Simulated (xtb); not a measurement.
# [CoNH3Cl5]2− ([Co(NH3)Cl5]2-): GFN2-xTB

Aim: a geometry optimisation of [CoNH3Cl5]2− ([Co(NH3)Cl5]2-). 

The calculation is run with xtb 6.7.1 later snapshot.

1 further run of the same task is left out (set aside as unsound or not needed).

## Step 1: The molecule

[CoNH3Cl5]2− has 10 atoms, charge -2, and is taken as a quintet. SMILES: `[NH3]->[Co-2]([Cl])([Cl])([Cl])([Cl])[Cl]`. All atoms were displaced at random from a relaxed shape. The run starts from this shape.

Bond lengths: Co1–N2 2.263 Å, Co1–Cl6 2.430 Å, Co1–Cl7 2.289 Å, Co1–Cl8 2.424 Å, Co1–Cl9 2.352 Å, Co1–Cl10 2.488 Å, N2–H3 1.149 Å, N2–H4 0.922 Å, N2–H5 1.126 Å. Some angles: N2–Co1–Cl6 176.9°, N2–Co1–Cl7 86.8°, N2–Co1–Cl8 87.1°, N2–Co1–Cl9 90.1°, N2–Co1–Cl10 85.6°, Cl6–Co1–Cl7 93.4°, Cl6–Co1–Cl8 92.6°, Cl6–Co1–Cl9 93.0°, Cl6–Co1–Cl10 91.3°, Cl7–Co1–Cl8 173.3°.

## Step 2: A geometry optimisation at GFN2-xTB

Contents of input.inp:

```
$opt
   engine=lbfgs
$end
```

Contents of struc.xyz:

```xyz
10

Co     0.086500     0.070920    -0.787900
N      0.063020     0.003200     1.473680
H     -0.690900     0.788880     1.840460
H      0.923700     0.124660     1.781210
H     -0.286660    -0.997860     1.853550
Cl     0.099960     0.012540    -3.216990
Cl     2.369000    -0.012680    -0.637000
Cl    -2.335660     0.046140    -0.689680
Cl    -0.080820     2.415580    -0.722380
Cl     0.027060    -2.413260    -0.672490
```

The run is started by

```bash
xtb struc.xyz --chrg -2 --uhf 4 -o tight --input input.inp --gfn 2 --parallel 1 > run.log
```

The program printed:

```text
* xtb version 6.7.1
[...]
          :  # basis functions                  67          :
[...]
          :  # electrons                        54          :
[...]
          :  Hamiltonian                  GFN2-xTB          :
[...]
          :  net charge                         -2          :
          :  unpaired electrons                  4          :
[...]
   *** convergence criteria satisfied after 20 iterations ***
[...]
   *** GEOMETRY OPTIMIZATION CONVERGED AFTER 10 CYCLES ***
[...]
   *** convergence criteria satisfied after 3 iterations ***
[...]
         ::                     SUMMARY                     ::
         :::::::::::::::::::::::::::::::::::::::::::::::::::::
         :: total energy             -31.348552190834 Eh    ::
         :: gradient norm              0.000274250809 Eh/a0 ::
         :: HOMO-LUMO gap              8.709605732848 eV    ::
         ::.................................................::
         :: SCC energy               -31.405490354520 Eh    ::
         :: -> isotropic ES            0.409549769235 Eh    ::
         :: -> anisotropic ES         -0.036735261072 Eh    ::
         :: -> anisotropic XC         -0.032400965502 Eh    ::
         :: -> dispersion             -0.014630493991 Eh    ::
         :: repulsion energy           0.056938163686 Eh    ::
         :: add. restraining           0.000000000000 Eh    ::
         :: total charge              -2.000000000000 e     ::
         :::::::::::::::::::::::::::::::::::::::::::::::::::::
[...]
        29        1.0000           -0.0856314              -2.3301 (HOMO)
        30                          0.2344407               6.3795 (LUMO)
[...]
     #   Z          covCN         q      C6AA      α(0)
     1  27          3.755     0.526   134.418    23.753
     2   7          2.880    -0.334    28.585     7.941
     3   1          0.860     0.176     1.235     1.741
     4   1          0.860     0.183     1.196     1.713
     5   1          0.860     0.181     1.208     1.722
     6  17          0.760    -0.462   114.169    16.344
     7  17          0.669    -0.576   117.944    16.608
     8  17          0.686    -0.560   117.474    16.576
     9  17          0.684    -0.562   117.535    16.580
    10  17          0.673    -0.572   117.834    16.601
[...]
molecular dipole:
                 x           y           z       tot (Debye)
 q only:       -0.164      -0.014       5.168
   full:       -0.125      -0.039       5.220      13.272
molecular quadrupole (traceless):
[...]
          | TOTAL ENERGY              -31.348552190834 Eh   |
          | GRADIENT NORM               0.000274250809 Eh/α |
          | HOMO-LUMO GAP               8.709605732848 eV   |
           -------------------------------------------------
[...]
```

Standard error:

```text
normal termination of xtb
```

Run time: 0.18 s. Hardware: 1 thread of Arm Neoverse V1, shared host.

Steps, from the record of the run:

```tsv
step	energy from the first frame kept (eV)
0	0.0000
1	-0.7440
2	-0.8533
3	-0.8671
4	-0.8688
5	-0.8694
6	-0.8697
7	-0.8699
8	-0.8699
9	-0.8700
10	-0.8700
11	-0.8700
```

After the run. Bond lengths: Co1–N2 2.354 Å, Co1–Cl6 2.255 Å, Co1–Cl7 2.418 Å, Co1–Cl8 2.397 Å, Co1–Cl9 2.399 Å, Co1–Cl10 2.412 Å, N2–H3 1.012 Å, N2–H4 1.014 Å, N2–H5 1.013 Å. Some angles: N2–Co1–Cl6 178.9°, N2–Co1–Cl7 80.6°, N2–Co1–Cl8 82.0°, N2–Co1–Cl9 81.7°, N2–Co1–Cl10 80.8°, Cl6–Co1–Cl7 98.4°, Cl6–Co1–Cl8 98.9°, Cl6–Co1–Cl9 98.9°, Cl6–Co1–Cl10 98.6°, Cl7–Co1–Cl8 162.7°.

## Step 3: Outcome

Level: GFN2-xTB.

| quantity | value |
| --- | --- |
| total energy at the end | -31.34855 Eh |
| HOMO energy (partly filled) | -2.33 eV |
| LUMO energy | 6.38 eV |
| dispersion energy | -38.41 kJ/mol |
| mean polarisability (D4 model) | 119.6 bohr³ |

In words: At the final geometry: Bond lengths: Co1–N2 2.354 Å, Co1–Cl6 2.255 Å, Co1–Cl7 2.418 Å, Co1–Cl8 2.397 Å, Co1–Cl9 2.399 Å, Co1–Cl10 2.412 Å, N2–H3 1.012 Å, N2–H4 1.014 Å, N2–H5 1.013 Å. Some angles: N2–Co1–Cl6 178.9°, N2–Co1–Cl7 80.6°, N2–Co1–Cl8 82.0°, N2–Co1–Cl9 81.7°, N2–Co1–Cl10 80.8°, Cl6–Co1–Cl7 98.4°, Cl6–Co1–Cl8 98.9°, Cl6–Co1–Cl9 98.9°, Cl6–Co1–Cl10 98.6°, Cl7–Co1–Cl8 162.7°. Mulliken charges run from -0.58 on Cl7 to +0.53 on Co1.
